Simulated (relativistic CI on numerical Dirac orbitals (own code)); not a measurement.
**Ions with 49 electrons, Mt⁶⁰⁺ to Fl⁶⁵⁺: levels along an isoelectronic sequence**

How do the lowest levels of 49-electron ions move as Z rises from 109 to 114? Each ion is run with the same configurations.

Program: relativistic CI on numerical Dirac orbitals (own code) version 2. Level of theory: Dirac-Coulomb-Breit CI, KLI orbitals optimised for each configuration, model QED (radiative potential, 1s self-energy scaled to tabulated hydrogen-like ionisation energies). These are calculated values, not measurements, unless marked.

**1. The atom as given**

```
electrons      : 49
ions           : Mt⁶⁰⁺, Ds⁶¹⁺, Rg⁶²⁺, Cn⁶³⁺, Fl⁶⁵⁺
configurations : [Kr] 4d10 4f 5s2; [Kr] 4d10 4f3; [Kr] 4d10 5s2 5p; [Kr] 4d10 4f2 5s; [Kr] 4d10 4f 5s 5p; [Kr] 4d10 4f 5p2; [Kr] 4d10 4f2 5p
```

**2. Mt⁶⁰⁺ (Z = 109)**

Settings of the run:

```ini
atom Mt  Z=109  charge=60  electrons=49
nucleus A=277  rms_radius_fm=6.0196
hamiltonian dirac-coulomb  breit=on  qed=on  c_scale=1
orbitals kli  potential=per-configuration
slater_scale 1
correlation none
mixing on
configurations
  [Kr] 4d10 4f 5s2
  [Kr] 4d10 4f3
  [Kr] 4d10 5s2 5p
  [Kr] 4d10 4f2 5s
  [Kr] 4d10 4f 5s 5p
  [Kr] 4d10 4f 5p2
  [Kr] 4d10 4f2 5p
end
```

From the run's result record (rounded, not every field):

```text
{
  "status": "converged",
  "levels [i, E_cm, J2, conf, term, w_term, jj, w_jj, g, tau_s]": [
    [0, 0, 9, "4f3", "4I*", 0.5562, "4f5/2^3", 0.9875, 0.8179, "-"],
    [1, 85286.031, 3, "4f3", "2D*", 0.4492, "4f5/2^3", 0.987, 0.8114, "-"],
    [2, 139234.14, 5, "4f3", "2F*", 0.3914, "4f5/2^3", 0.9807, 0.8116, 0.01721],
    [3, 289801.23, 11, "4f3", "4I*", 0.8494, "4f5/2^2 4f7/2", 0.9939, 0.9748, 1.46e-06],
    [4, 331854.02, 9, "4f3", "2G*", 0.3499, "4f5/2^2 4f7/2", 0.9854, 0.9846, 2.465e-06],
    [5, 361527.95, 13, "4f3", "2K*", 0.5975, "4f5/2^2 4f7/2", 0.9723, 0.9889, 0.0002299],
    [6, 366366.19, 5, "4f3", "4F*", 0.626, "4f5/2^2 4f7/2", 0.9939, 0.9955, 2.644e-06],
    [7, 369020.7, 7, "4f3", "2G*", 0.5431, "4f5/2^2 4f7/2", 0.9951, 0.9794, 9.13e-06],
    [8, 369077.58, 3, "4f3", "4S*", 0.3437, "4f5/2^2 4f7/2", 0.9926, 1.239, 2.803e-06],
    [9, 398815.37, 15, "4f3", "2L*", 0.5178, "4f5/2^2 4f7/2", 0.9771, 1.004, 0.002831],
    [10, 409899.99, 7, "4f3", "4G*", 0.5668, "4f5/2^2 4f7/2", 0.9814, 1.061, 2.126e-06],
    [11, 432500.49, 5, "4f3", "4D*", 0.379, "4f5/2^2 4f7/2", 0.9876, 1.075, 2.257e-06],
    [12, 432686.45, 1, "4f3", "4D*", 0.6523, "4f5/2^2 4f7/2", 0.9955, 0.2185, 3.217e-06],
    [13, 433592.6, 11, "4f3", "2I*", 0.4515, "4f5/2^2 4f7/2", 0.9896, 1.026, 4.844e-05],
    [14, 433627.56, 3, "4f3", "4D*", 0.4214, "4f5/2^2 4f7/2", 0.9816, 1.027, 6.255e-06],
    [15, 469192.85, 9, "4f3", "2H*", 0.395, "4f5/2^2 4f7/2", 0.9429, 1.049, 8.117e-05],
    [16, 597909.96, 7, "4f3", "2F*", 0.3972, "4f5/2^2 4f7/2", 0.8855, 1.187, 1.099e-05],
    [17, 610945.55, 13, "4f3", "4I*", 0.7282, "4f5/2 4f7/2^2", 0.9776, 1.054, 9.294e-07],
    [18, 656346.53, 9, "4f3", "2H*", 0.4102, "4f5/2 4f7/2^2", 0.9903, 1.066, 1.124e-06],
    [19, 665565.04, 15, "4f3", "4I*", 0.4679, "4f5/2 4f7/2^2", 0.9441, 1.07, 2.039e-06],
    "... 20 more rows left out ..."
  ],
  "lines, the strongest and those to the lowest levels [upper, lower, type, S_au, A_per_s, branching]": [
    [3, 0, "M1", 12.52, 6.851e+05, 1],
    [4, 0, "M1", 4.108, 4.049e+05, 0.9982],
    [6, 1, "M1", 3.423, 3.417e+05, 0.9036],
    [7, 0, "M1", 0.582, 9.861e+04, 0.9004],
    [8, 1, "M1", 2.175, 3.352e+05, 0.9396],
    [10, 2, "M1", 6.873, 4.595e+05, 0.977],
    [11, 1, "M1", 0.9505, 1.789e+05, 0.4037],
    [11, 2, "M1", 2.317, 2.628e+05, 0.593],
    [12, 1, "M1", 0.5464, 3.09e+05, 0.9939],
    [14, 2, "M1", 0.8805, 1.515e+05, 0.9476]
  ],
  "n_levels_all": 192,
  "total_energy [Ha]": -41095.211983,
  "configurations [conf, odd, states, E_av_cm, breit_Ha, qed_Ha, corr_Ha]": [
    ["4f 5s2", 1, 14, 1.18187e+07, 69.87, 51.49, "-"],
    ["4f3", 1, 364, 628059, 69.69, 51.27, "-"],
    ["5s2 5p", 1, 6, 2.0025e+07, 69.97, 51.52, "-"],
    ["4f2 5s", 0, 182, 6.14411e+06, 69.77, 51.38, "-"],
    ["4f 5s 5p", 0, 168, 1.42288e+07, 69.87, 51.41, "-"],
    ["4f 5p2", 1, 210, 1.67217e+07, 69.87, 51.34, "-"],
    ["4f2 5p", 1, 546, 8.59307e+06, 69.78, 51.3, "-"]
  ],
  "radial 4f 5s2 [Ha, bohr]": {"<r^-3>(4f)": 203.99, "<r^1>(4f)": 0.23079, "<r^2>(4f)": 0.060226, "<r^4>(4f)": 0.0056487, "<r^6>(4f)": 0.0007635, "zeta(4f)": 0.41702}
}
```

Run time: 0.52 s. Hardware: 1 thread, shared host.

**3. Ds⁶¹⁺ (Z = 110)**

Settings: those of step 2 with these lines changed.

```diff
@@ -1,3 +1,3 @@
-atom Mt  Z=109  charge=60  electrons=49
-nucleus A=277  rms_radius_fm=6.0196
+atom Ds  Z=110  charge=61  electrons=49
+nucleus A=282  rms_radius_fm=6.0522
 hamiltonian dirac-coulomb  breit=on  qed=on  c_scale=1
```

From the record:

```text
{
  "status": "converged",
  "levels [i, E_cm, J2, conf, term, w_term, jj, w_jj, g, tau_s]": [
    [0, 0, 9, "4f3", "4I*", 0.5527, "4f5/2^3", 0.9883, 0.8186, "-"],
    [1, 86615.814, 3, "4f3", "2D*", 0.4508, "4f5/2^3", 0.9879, 0.8125, "-"],
    [2, 141512.09, 5, "4f3", "2F*", 0.3947, "4f5/2^3", 0.9821, 0.8126, 0.01761],
    [3, 305586.71, 11, "4f3", "4I*", 0.8478, "4f5/2^2 4f7/2", 0.9942, 0.9748, 1.25e-06],
    [4, 348112.16, 9, "4f3", "2G*", 0.3497, "4f5/2^2 4f7/2", 0.9864, 0.984, 2.122e-06],
    [5, 378441.95, 13, "4f3", "2K*", 0.6012, "4f5/2^2 4f7/2", 0.9745, 0.9879, 0.0002241],
    [6, 383321.53, 5, "4f3", "4F*", 0.6247, "4f5/2^2 4f7/2", 0.9944, 0.9959, 2.257e-06],
    [7, 385953.34, 7, "4f3", "2G*", 0.543, "4f5/2^2 4f7/2", 0.9954, 0.9787, 7.817e-06],
    [8, 386110.56, 3, "4f3", "4S*", 0.3416, "4f5/2^2 4f7/2", 0.993, 1.237, 2.391e-06],
    [9, 416123.87, 15, "4f3", "2L*", 0.5234, "4f5/2^2 4f7/2", 0.979, 1.002, 0.002795],
    [10, 427693.14, 7, "4f3", "4G*", 0.5638, "4f5/2^2 4f7/2", 0.9825, 1.061, 1.813e-06],
    [11, 450309.86, 5, "4f3", "4D*", 0.3788, "4f5/2^2 4f7/2", 0.9885, 1.074, 1.933e-06],
    [12, 450563.13, 1, "4f3", "4D*", 0.6547, "4f5/2^2 4f7/2", 0.9959, 0.2166, 2.771e-06],
    [13, 451393.04, 11, "4f3", "2I*", 0.4524, "4f5/2^2 4f7/2", 0.9905, 1.025, 4.295e-05],
    "... 26 more rows left out ..."
  ],
  "n_levels_all": 192,
  "total_energy [Ha]": -42080.817724,
  "configurations [conf, odd, states, E_av_cm, breit_Ha, qed_Ha, corr_Ha]": [
    ["4f 5s2", 1, 14, 1.20968e+07, 72.4, 53.31, "-"],
    ["4f3", 1, 364, 656961, 72.22, 53.08, "-"],
    ["5s2 5p", 1, 6, 2.05396e+07, 72.51, 53.34, "-"],
    ["4f2 5s", 0, 182, 6.29692e+06, 72.31, 53.19, "-"],
    ["4f 5s 5p", 0, 168, 1.4617e+07, 72.41, 53.23, "-"],
    ["4f 5p2", 1, 210, 1.72212e+07, 72.41, 53.15, "-"],
    ["4f2 5p", 1, 546, 8.85632e+06, 72.31, 53.11, "-"]
  ]
}
```

It took 0.58 s on 1 thread, shared host.

**4. Rg⁶²⁺ (Z = 111)**

Settings: those of step 3 with these lines changed.

```diff
@@ -1,2 +1,2 @@
-atom Ds  Z=110  charge=61  electrons=49
+atom Rg  Z=111  charge=62  electrons=49
 nucleus A=282  rms_radius_fm=6.0522
```

From the record:

```text
{
  "status": "converged",
  "levels [i, E_cm, J2, conf, term, w_term, jj, w_jj, g, tau_s]": [
    [0, 0, 9, "4f3", "4I*", 0.5494, "4f5/2^3", 0.9891, 0.8192, "-"],
    [1, 87949.664, 3, "4f3", "2D*", 0.4524, "4f5/2^3", 0.9887, 0.8136, "-"],
    [2, 143790.67, 5, "4f3", "2F*", 0.3979, "4f5/2^3", 0.9833, 0.8136, 0.01801],
    [3, 321975.39, 11, "4f3", "4I*", 0.8461, "4f5/2^2 4f7/2", 0.9946, 0.9748, 1.074e-06],
    [4, 364976.47, 9, "4f3", "2G*", 0.3494, "4f5/2^2 4f7/2", 0.9873, 0.9834, 1.831e-06],
    [5, 395944.59, 13, "4f3", "2K*", 0.6046, "4f5/2^2 4f7/2", 0.9765, 0.987, 0.0002184],
    [6, 400884.95, 5, "4f3", "4F*", 0.6235, "4f5/2^2 4f7/2", 0.9947, 0.9964, 1.931e-06],
    [7, 403490.96, 7, "4f3", "2G*", 0.5429, "4f5/2^2 4f7/2", 0.9956, 0.978, 6.707e-06],
    [8, 403752.57, 3, "4f3", "4S*", 0.3397, "4f5/2^2 4f7/2", 0.9935, 1.234, 2.045e-06],
    [9, 434018.69, 15, "4f3", "2L*", 0.5287, "4f5/2^2 4f7/2", 0.9807, 1.001, 0.002759],
    [10, 446091.69, 7, "4f3", "4G*", 0.5609, "4f5/2^2 4f7/2", 0.9836, 1.061, 1.55e-06],
    [11, 468732.07, 5, "4f3", "4D*", 0.3785, "4f5/2^2 4f7/2", 0.9893, 1.072, 1.66e-06],
    [12, 469046.16, 1, "4f3", "4D*", 0.6571, "4f5/2^2 4f7/2", 0.9962, 0.2147, 2.391e-06],
    [13, 469790.27, 11, "4f3", "2I*", 0.4532, "4f5/2^2 4f7/2", 0.9913, 1.025, 3.808e-05],
    "... 26 more rows left out ..."
  ],
  "n_levels_all": 192,
  "total_energy [Ha]": -43086.623631,
  "configurations [conf, odd, states, E_av_cm, breit_Ha, qed_Ha, corr_Ha]": [
    ["4f 5s2", 1, 14, 1.2367e+07, 75.03, 55.16, "-"],
    ["4f3", 1, 364, 686896, 74.83, 54.93, "-"],
    ["5s2 5p", 1, 6, 2.10473e+07, 75.14, 55.2, "-"],
    ["4f2 5s", 0, 182, 6.44638e+06, 74.93, 55.04, "-"],
    ["4f 5s 5p", 0, 168, 1.50029e+07, 75.03, 55.08, "-"],
    ["4f 5p2", 1, 210, 1.77237e+07, 75.04, 55, "-"],
    ["4f2 5p", 1, 546, 9.12159e+06, 74.93, 54.96, "-"]
  ]
}
```

Wall time 0.58 s (1 thread, shared host).

**5. Cn⁶³⁺ (Z = 112)**

Settings: those of step 4 with these lines changed.

```diff
@@ -1,3 +1,3 @@
-atom Rg  Z=111  charge=62  electrons=49
-nucleus A=282  rms_radius_fm=6.0522
+atom Cn  Z=112  charge=63  electrons=49
+nucleus A=285  rms_radius_fm=6.0716
 hamiltonian dirac-coulomb  breit=on  qed=on  c_scale=1
```

From the record:

```text
{
  "status": "converged",
  "levels [i, E_cm, J2, conf, term, w_term, jj, w_jj, g, tau_s]": [
    [0, 0, 9, "4f3", "4I*", 0.5462, "4f5/2^3", 0.9898, 0.8198, "-"],
    [1, 89287.854, 3, "4f3", "2D*", 0.454, "4f5/2^3", 0.9894, 0.8146, "-"],
    [2, 146070.5, 5, "4f3", "2F*", 0.4009, "4f5/2^3", 0.9845, 0.8145, 0.01841],
    [3, 338983.22, 11, "4f3", "4I*", 0.8446, "4f5/2^2 4f7/2", 0.9949, 0.9747, 9.238e-07],
    [4, 382462.91, 9, "4f3", "2G*", 0.3491, "4f5/2^2 4f7/2", 0.9881, 0.9829, 1.582e-06],
    [5, 414052.59, 13, "4f3", "2K*", 0.6078, "4f5/2^2 4f7/2", 0.9784, 0.9861, 0.0002129],
    [6, 419072.6, 5, "4f3", "4F*", 0.6223, "4f5/2^2 4f7/2", 0.9951, 0.9968, 1.656e-06],
    [7, 421649.71, 7, "4f3", "2G*", 0.5427, "4f5/2^2 4f7/2", 0.9959, 0.9773, 5.766e-06],
    [8, 422019.77, 3, "4f3", "4S*", 0.3379, "4f5/2^2 4f7/2", 0.9939, 1.232, 1.753e-06],
    [9, 452516.58, 15, "4f3", "2L*", 0.5337, "4f5/2^2 4f7/2", 0.9823, 0.9998, 0.002722],
    [10, 465111.95, 7, "4f3", "4G*", 0.5582, "4f5/2^2 4f7/2", 0.9846, 1.061, 1.329e-06],
    [11, 487783.21, 5, "4f3", "4D*", 0.3783, "4f5/2^2 4f7/2", 0.9901, 1.071, 1.428e-06],
    [12, 488151.9, 1, "4f3", "4D*", 0.6593, "4f5/2^2 4f7/2", 0.9965, 0.2129, 2.067e-06],
    [13, 488800.86, 11, "4f3", "2I*", 0.454, "4f5/2^2 4f7/2", 0.9921, 1.024, 3.376e-05],
    "... 26 more rows left out ..."
  ],
  "n_levels_all": 192,
  "total_energy [Ha]": -44111.929529,
  "configurations [conf, odd, states, E_av_cm, breit_Ha, qed_Ha, corr_Ha]": [
    ["4f 5s2", 1, 14, 1.26301e+07, 77.75, 57.03, "-"],
    ["4f3", 1, 364, 717893, 77.54, 56.79, "-"],
    ["5s2 5p", 1, 6, 2.15486e+07, 77.86, 57.07, "-"],
    ["4f2 5s", 0, 182, 6.59284e+06, 77.64, 56.91, "-"],
    ["4f 5s 5p", 0, 168, 1.53866e+07, 77.75, 56.95, "-"],
    ["4f 5p2", 1, 210, 1.82289e+07, 77.75, 56.87, "-"],
    ["4f2 5p", 1, 546, 9.38879e+06, 77.64, 56.83, "-"]
  ]
}
```

Run time: 0.59 s. Hardware: 1 thread, shared host.

**6. Fl⁶⁵⁺ (Z = 114)**

Settings: those of step 5 with these lines changed.

```diff
@@ -1,3 +1,3 @@
-atom Cn  Z=112  charge=63  electrons=49
-nucleus A=285  rms_radius_fm=6.0716
+atom Fl  Z=114  charge=65  electrons=49
+nucleus A=290  rms_radius_fm=6.1036
 hamiltonian dirac-coulomb  breit=on  qed=on  c_scale=1
```

From the record:

```text
{
  "status": "converged",
  "levels [i, E_cm, J2, conf, term, w_term, jj, w_jj, g, tau_s]": [
    [0, 0, 9, "4f3", "4I*", 0.5403, "4f5/2^3", 0.991, 0.8208, "-"],
    [1, 91977.617, 3, "4f3", "2D*", 0.4568, "4f5/2^3", 0.9908, 0.8163, "-"],
    [2, 150634.94, 5, "4f3", "2F*", 0.4064, "4f5/2^3", 0.9866, 0.8161, 0.01922],
    [3, 374909.28, 11, "4f3", "4I*", 0.8416, "4f5/2^2 4f7/2", 0.9955, 0.9746, 6.883e-07],
    [4, 419354.94, 9, "4f3", "2G*", 0.3486, "4f5/2^2 4f7/2", 0.9896, 0.9818, 1.188e-06],
    [5, 452139.8, 13, "4f3", "2K*", 0.6133, "4f5/2^2 4f7/2", 0.9815, 0.9844, 0.000202],
    [6, 457373.61, 5, "4f3", "4F*", 0.6199, "4f5/2^2 4f7/2", 0.9957, 0.9974, 1.226e-06],
    [7, 459883.7, 7, "4f3", "2G*", 0.5425, "4f5/2^2 4f7/2", 0.9964, 0.9761, 4.29e-06],
    [8, 460482.93, 3, "4f3", "4S*", 0.3345, "4f5/2^2 4f7/2", 0.9946, 1.227, 1.297e-06],
    [9, 491376.59, 15, "4f3", "2L*", 0.5428, "4f5/2^2 4f7/2", 0.9849, 0.9975, 0.002646],
    [10, 505070.93, 7, "4f3", "4G*", 0.553, "4f5/2^2 4f7/2", 0.9865, 1.062, 9.826e-07],
    [11, 527824.8, 5, "4f3", "4D*", 0.3779, "4f5/2^2 4f7/2", 0.9914, 1.069, 1.063e-06],
    [12, 528284.9, 1, "4f3", "4D*", 0.6633, "4f5/2^2 4f7/2", 0.997, 0.2096, 1.554e-06],
    [13, 528716.44, 11, "4f3", "2I*", 0.4553, "4f5/2^2 4f7/2", 0.9933, 1.023, 2.655e-05],
    "... 26 more rows left out ..."
  ],
  "n_levels_all": 192,
  "total_energy [Ha]": -46225.300613,
  "configurations [conf, odd, states, E_av_cm, breit_Ha, qed_Ha, corr_Ha]": [
    ["4f 5s2", 1, 14, 1.31298e+07, 83.46, 60.83, "-"],
    ["4f3", 1, 364, 783162, 83.24, 60.57, "-"],
    ["5s2 5p", 1, 6, 2.25261e+07, 83.58, 60.87, "-"],
    ["4f2 5s", 0, 182, 6.87417e+06, 83.35, 60.7, "-"],
    ["4f 5s 5p", 0, 168, 1.61439e+07, 83.46, 60.74, "-"],
    ["4f 5p2", 1, 210, 1.9246e+07, 83.46, 60.65, "-"],
    ["4f2 5p", 1, 546, 9.92818e+06, 83.35, 60.61, "-"]
  ]
}
```

Run time: 0.62 s. Hardware: 1 thread, shared host.

**7. The sequence in one table**

```
  ion          lowest level  LS (%)  jj (%)  excitation 1 (cm⁻¹)  excitation 2 (cm⁻¹)  excitation 3 (cm⁻¹)
Mt⁶⁰⁺  4f3 [4f5/2^3] J=9/2°      56      99                85286               139234               289801
Ds⁶¹⁺  4f3 [4f5/2^3] J=9/2°      55      99                86616               141512               305587
Rg⁶²⁺  4f3 [4f5/2^3] J=9/2°      55      99                87950               143791               321975
Cn⁶³⁺  4f3 [4f5/2^3] J=9/2°      55      99                89288               146071               338983
Fl⁶⁵⁺  4f3 [4f5/2^3] J=9/2°      54      99                91978               150635               374909
```

Levels followed by label (cm⁻¹):

```
  Z  4f3 4I°11/2  4f3 [4f5/2^2 4f7/2] J=13/2°  4f3 [4f5/2^2 4f7/2] J=5/2°  4f3 [4f5/2^2 4f7/2] J=7/2° (ii)
109       289801                       361528                      366366                           409900
110       305587                       378442                      383322                           427693
111       321975                       395945                      400885                           446092
112       338983                       414053                      419073                           465112
114       374909                       452140                      457374                           505071
```

**8. What came out**

| quantity | value |
| --- | --- |
| lowest level, first ion | 4f3 [4f5/2^3] J=9/2° |
| lowest level, last ion | 4f3 [4f5/2^3] J=9/2° |
| changes of the lowest level | none |
| mean jj purity of the low levels | 99 % |

The lowest level stays 4f3 [4f5/2^3] J=9/2° throughout. Only the listed configurations are in the model, so lower levels can be missing.
